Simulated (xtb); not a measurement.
# GFN2-xTB run of C2H5F3Si (SMILES C[SiH2]C(F)(F)F)

We compute a geometry optimisation of C2H5F3Si. 

The calculation is run with xtb 6.7.1.

1 further run of the same task is left out (set aside as unsound or not needed).

**1. The molecule**

The species is C2H5F3Si (11 atoms), meant as a singlet with charge 0. As SMILES, `C[SiH2]C(F)(F)F`. All atoms were displaced at random from a relaxed shape. The run starts from this shape.

Bond lengths: C1–Si2 1.867 Å, Si2–C3 2.012 Å, C3–F4 1.350 Å, C3–F5 1.299 Å, C3–F6 1.318 Å, C1–H7 1.058 Å, C1–H8 1.036 Å, C1–H9 1.049 Å, Si2–H10 1.533 Å, Si2–H11 1.450 Å. Some angles: C1–Si2–C3 105.9°, Si2–C3–F4 108.8°, Si2–C3–F5 115.9°, Si2–C3–F6 114.6°, F4–C3–F5 102.1°, F4–C3–F6 110.9°, F5–C3–F6 103.8°, C1–Si2–H10 111.4°, C1–Si2–H11 121.5°, C3–Si2–H10 100.5°.

**2. A structure relaxation at GFN2-xTB**

xcontrol reads:

```
$chrg 0
$spin 0
$opt
   engine=rf
$end
```

struc.tmol reads:

```
$coord
     -0.732042106158     -2.204082065457      2.006284431993  c
      1.225638569910     -0.875151065575     -0.611628757496  si
     -0.296838179656      2.510746820962     -1.434944635473  c
     -2.654195931082      2.155194850613     -2.343808415112  f
      0.775959341294      3.753846460263     -3.258851599178  f
     -0.308951324115      4.129826370018      0.458258585222  f
      0.203372325532     -3.924432037533      2.406944164936  h
     -2.561731631804     -2.496158135279      1.373037207631  h
     -0.669057534424     -1.071909349671      3.632393762233  h
      3.841869903148     -0.062512140203      0.331042222512  h
      1.486912103901     -2.176586550344     -3.008538476710  h
$end
```

Started as:

```console
$ xtb struc.tmol --opt tight --gfn 2 -I xcontrol | tee out.txt
```

Standard output:

```text
* xtb version 6.7.1
[...]
          :  # basis functions                  35          :
[...]
          :  # electrons                        38          :
[...]
          :  Hamiltonian                  GFN2-xTB          :
[...]
          :  net charge                          0          :
          :  unpaired electrons                  0          :
[...]
   *** convergence criteria satisfied after 11 iterations ***
[...]
   *** GEOMETRY OPTIMIZATION CONVERGED AFTER 9 ITERATIONS ***
[...]
   *** convergence criteria satisfied after 3 iterations ***
[...]
         ::                     SUMMARY                     ::
         :::::::::::::::::::::::::::::::::::::::::::::::::::::
         :: total energy             -22.757963299204 Eh    ::
         :: gradient norm              0.000191616822 Eh/a0 ::
         :: HOMO-LUMO gap              5.857917433048 eV    ::
         ::.................................................::
         :: SCC energy               -22.879023792483 Eh    ::
         :: -> isotropic ES            0.056214311743 Eh    ::
         :: -> anisotropic ES         -0.001261358246 Eh    ::
         :: -> anisotropic XC         -0.016267610564 Eh    ::
         :: -> dispersion             -0.005779581874 Eh    ::
         :: repulsion energy           0.121060493278 Eh    ::
         :: add. restraining           0.000000000000 Eh    ::
         :: total charge               0.000000000000 e     ::
         :::::::::::::::::::::::::::::::::::::::::::::::::::::
[...]
        19        2.0000           -0.4325978             -11.7716 (HOMO)
        20                         -0.2173233              -5.9137 (LUMO)
[...]
     #   Z          covCN         q      C6AA      α(0)
     1   6 c        3.651    -0.208    24.996     7.181
     2  14 si       3.591     0.462    99.163    19.134
     3   6 c        3.216     0.343    20.671     7.396
     4   9 f        0.793    -0.232    11.567     4.017
     5   9 f        0.793    -0.232    11.572     4.018
     6   9 f        0.793    -0.232    11.567     4.017
     7   1 h        0.925     0.050     2.317     2.381
     8   1 h        0.925     0.070     2.084     2.257
     9   1 h        0.925     0.070     2.087     2.259
    10   1 h        0.919    -0.046     3.992     3.125
    11   1 h        0.919    -0.046     3.992     3.125
[...]
     #   Z sym  total        # sym  WBO       # sym  WBO       # sym  WBO
 ---------------------------------------------------------------------------
     1   6 c    3.988 --     7 h    0.984     2 si   0.972     8 h    0.968
                             9 h    0.968
     2  14 si   3.588 --     1 c    0.972    11 h    0.895    10 h    0.895
                             3 c    0.727
     3   6 c    3.691 --     5 f    0.959     4 f    0.957     6 f    0.957
                             2 si   0.727
     4   9 f    1.056 --     3 c    0.957
     5   9 f    1.056 --     3 c    0.959
     6   9 f    1.056 --     3 c    0.957
     7   1 h    0.997 --     1 c    0.984
     8   1 h    0.995 --     1 c    0.968
     9   1 h    0.995 --     1 c    0.968
    10   1 h    0.998 --     2 si   0.895
[...]
molecular dipole:
                 x           y           z       tot (Debye)
 q only:        0.713      -1.687       0.573
   full:        0.523      -1.523       0.611       4.377
molecular quadrupole (traceless):
[...]
          | TOTAL ENERGY              -22.757963299204 Eh   |
          | GRADIENT NORM               0.000191616822 Eh/α |
          | HOMO-LUMO GAP               5.857917433048 eV   |
           -------------------------------------------------
[...]
```

Standard error:

```text
normal termination of xtb
```

Run time: 0.23 s. Hardware: 1 thread of Intel Xeon at 2.50GHz (Skylake/Cascade Lake), shared host.

Steps, from the record of the run:

| step | energy from the first frame kept (eV) |
| --- | --- |
| 0 | 0.0000 |
| 1 | -0.3261 |
| 2 | -0.3733 |
| 3 | -0.3784 |
| 4 | -0.3796 |
| 5 | -0.3799 |
| 6 | -0.3800 |
| 7 | -0.3800 |
| 8 | -0.3800 |

After the run. Bond lengths: C1–Si2 1.890 Å, Si2–C3 1.951 Å, C3–F4 1.350 Å, C3–F5 1.349 Å, C3–F6 1.350 Å, C1–H7 1.086 Å, C1–H8 1.088 Å, C1–H9 1.089 Å, Si2–H10 1.462 Å, Si2–H11 1.462 Å. Some angles: C1–Si2–C3 104.8°, Si2–C3–F4 112.7°, Si2–C3–F5 113.0°, Si2–C3–F6 112.7°, F4–C3–F5 106.0°, F4–C3–F6 105.9°, F5–C3–F6 106.0°, C1–Si2–H10 114.6°, C1–Si2–H11 114.6°, C3–Si2–H10 104.2°.

**3. Summary of results**

Level: GFN2-xTB.

```
                      quantity          value
       total energy at the end   -22.75796 Eh
                 dipole moment         4.38 D
                   HOMO energy      -11.77 eV
                   LUMO energy       -5.91 eV
                 HOMO–LUMO gap        5.86 eV
             dispersion energy  -15.17 kJ/mol
mean polarisability (D4 model)     58.9 bohr³
```

At the final geometry: Bond lengths: C1–Si2 1.890 Å, Si2–C3 1.951 Å, C3–F4 1.350 Å, C3–F5 1.349 Å, C3–F6 1.350 Å, C1–H7 1.086 Å, C1–H8 1.088 Å, C1–H9 1.089 Å, Si2–H10 1.462 Å, Si2–H11 1.462 Å. Some angles: C1–Si2–C3 104.8°, Si2–C3–F4 112.7°, Si2–C3–F5 113.0°, Si2–C3–F6 112.7°, F4–C3–F5 106.0°, F4–C3–F6 105.9°, F5–C3–F6 106.0°, C1–Si2–H10 114.6°, C1–Si2–H11 114.6°, C3–Si2–H10 104.2°. The optimisation took 9 steps and changed the energy by -0.380 eV. Mulliken charges run from -0.23 on F5 to +0.46 on Si2.
